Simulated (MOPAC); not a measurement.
# C2HF3O2 (SMILES O=COC(F)(F)F): PM6-D3H4

We compute a geometry optimisation of C2HF3O2. 

Program for the calculation: MOPAC 23.2.5.

5 further runs of the same task are left out: 5 set aside as unsound or not needed.

## 1. The system as given

C2HF3O2 has 8 atoms, charge 0, and is taken as a singlet. As SMILES, `O=COC(F)(F)F`. All atoms were displaced at random from a relaxed shape. The run starts from this shape.

Bond lengths: O1–C2 1.157 Å, C2–O3 1.387 Å, O3–C4 1.351 Å, C4–F5 1.321 Å, C4–F6 1.328 Å, C4–F7 1.328 Å, C2–H8 1.116 Å. Angles: O1–C2–O3 126.6°, C2–O3–C4 119.2°, O3–C4–F5 106.8°, O3–C4–F6 111.6°, O3–C4–F7 113.1°, F5–C4–F6 108.1°, F5–C4–F7 109.3°, F6–C4–F7 107.8°, O1–C2–H8 126.5°, O3–C2–H8 106.8°.

## 2. A structure relaxation at PM6-D3H4

Contents of mol.mop:

```
PM6-D3H4 EF PRECISE DISP GNORM=0.05 CYCLES=300 MULLIK THREADS=1 AUX(PRECISION=6)
PM6-D3H4 optimise

O 0.886965 1 -0.998356 1 1.312466 1
C 0.023027 1 -1.238696 1 0.580874 1
O -0.527963 1 -0.380747 1 -0.359703 1
C -0.034994 1 0.871450 1 -0.479161 1
F -0.738237 1 1.470612 1 -1.423909 1
F -0.180238 1 1.564207 1 0.644834 1
F 1.251137 1 0.896904 1 -0.807684 1
H -0.527262 1 -2.206107 1 0.497397 1
```

The run is started by

```bash
$ mopac mol.mop
```

mol.out:

```text
MOPAC v23.2.5
PM6-D3H4 CALCULATION RESULTS
[...]
 *  GNORM      - EXIT WHEN GRADIENT NORM DROPS BELOW 0.050
[...]
           Empirical Formula: C2 H O2 F3  =     8 atoms
      MOLECULAR POINT GROUP   :   Cs
[...]
 CYCLE:     1 TIME:   0.008 TIME LEFT:  2.00D  GRAD.:   131.278 HEAT: -242.9081
[...]
 CYCLE:    33 TIME:   0.000 TIME LEFT:  2.00D  GRAD.:     0.027 HEAT: -247.0479
[...]
     SCF FIELD WAS ACHIEVED
[...]
                              SUM =       -247.04793 KCAL/MOL = FINAL HEAT OF FORMATION
          TOTAL ENERGY            =      -2255.77446 EV
          ELECTRONIC ENERGY       =      -6658.38942 EV
          CORE-CORE REPULSION     =       4402.61496 EV
          COSMO AREA              =        113.86 SQUARE ANGSTROMS
          COSMO VOLUME            =         99.78 CUBIC ANGSTROMS
          GRADIENT NORM           =          0.02719          =       0.00961 PER ATOM
          IONIZATION POTENTIAL    =         12.347823 EV
          HOMO LUMO ENERGIES (EV) =        -12.348 -0.546
          NO. OF FILLED LEVELS    =         21
          MOLECULAR WEIGHT        =        114.0239         POINT GROUP:  Cs
[...]
                             CARTESIAN COORDINATES
   1    O        0.900185804    -1.063049978     1.350340347
   2    C        0.010880103    -1.318297416     0.602603039
   3    O       -0.493079219    -0.385558779    -0.325465364
   4    C       -0.029242268     0.909252531    -0.478109993
   5    F       -0.750044382     1.458500362    -1.442108319
   6    F       -0.183253638     1.626063647     0.623336906
   7    F        1.244813609     0.943360235    -0.833459568
   8    H       -0.605035296    -2.202555099     0.415701718
           Empirical Formula: C2 H O2 F3  =     8 atoms
      MOLECULAR POINT GROUP   :   Cs
[...]
              NET ATOMIC CHARGES AND DIPOLE CONTRIBUTIONS
  ATOM NO.   TYPE          CHARGE      No. of ELECS.   s-Pop       p-Pop
    1          O          -0.382312        6.3823     1.84718     4.53513
    2          C           0.531695        3.4683     1.14258     2.32573
    3          O          -0.520362        6.5204     1.83017     4.69019
    4          C           0.651488        3.3485     1.12586     2.22265
    5          F          -0.133457        7.1335     1.97006     5.16340
    6          F          -0.161746        7.1617     1.96987     5.19188
    7          F          -0.161677        7.1617     1.96987     5.19181
    8          H           0.176372        0.8236     0.82363
 DIPOLE           X         Y         Z       TOTAL
 POINT-CHG.    -1.340    -2.402    -0.184     2.757
 HYBRID         0.159     0.244     0.041     0.294
 SUM           -1.181    -2.158    -0.143     2.464
[...]
 * JOB ENDED NORMALLY *
[...]
```

Wall time 0.14 s (1 thread of Arm Neoverse N1, shared host).

Step by step:

| step | energy from the first frame kept (eV) | largest force (eV/Å) |
| --- | --- | --- |
| 0 | 0.0000 | 3.8380 |
| 2 | -0.1410 | 0.8924 |
| 4 | -0.1487 | 1.0889 |
| 6 | -0.1681 | 0.3409 |
| 8 | -0.1708 | 0.2467 |
| 10 | -0.1746 | 0.1248 |
| 12 | -0.1783 | 0.1079 |
| 14 | -0.1790 | 0.0248 |
| 16 | -0.1791 | 0.0197 |
| 18 | -0.1793 | 0.0210 |
| 20 | -0.1795 | 0.0186 |
| 22 | -0.1795 | 0.0065 |
| 24 | -0.1795 | 0.0016 |
| 26 | -0.1795 | 0.0023 |
| 28 | -0.1795 | 0.0060 |
| 30 | -0.1795 | 0.0026 |
| 32 | -0.1795 | 0.0007 |

After the run. Bond lengths: O1–C2 1.190 Å, C2–O3 1.409 Å, O3–C4 1.384 Å, C4–F5 1.323 Å, C4–F6 1.323 Å, C4–F7 1.323 Å, C2–H8 1.094 Å. Angles: O1–C2–O3 122.6°, C2–O3–C4 124.9°, O3–C4–F5 106.6°, O3–C4–F6 112.1°, O3–C4–F7 112.1°, F5–C4–F6 108.6°, F5–C4–F7 108.6°, F6–C4–F7 108.8°, O1–C2–H8 134.6°, O3–C2–H8 102.8°.

## 3. What came out

Level: PM6-D3H4.

| quantity | value |
| --- | --- |
| total energy at the end | -82.89818 Eh |
| dipole moment | 2.46 D |
| HOMO energy | -12.35 eV |
| LUMO energy | -0.55 eV |
| HOMO–LUMO gap | 11.80 eV |
| dispersion energy | -1.84 kJ/mol |
| heat of formation | -247.0 kcal/mol |

What this shows: At the final geometry: Bond lengths: O1–C2 1.190 Å, C2–O3 1.409 Å, O3–C4 1.384 Å, C4–F5 1.323 Å, C4–F6 1.323 Å, C4–F7 1.323 Å, C2–H8 1.094 Å. Angles: O1–C2–O3 122.6°, C2–O3–C4 124.9°, O3–C4–F5 106.6°, O3–C4–F6 112.1°, O3–C4–F7 112.1°, F5–C4–F6 108.6°, F5–C4–F7 108.6°, F6–C4–F7 108.8°, O1–C2–H8 134.6°, O3–C2–H8 102.8°. The optimisation took 32 steps and changed the energy by -0.180 eV.
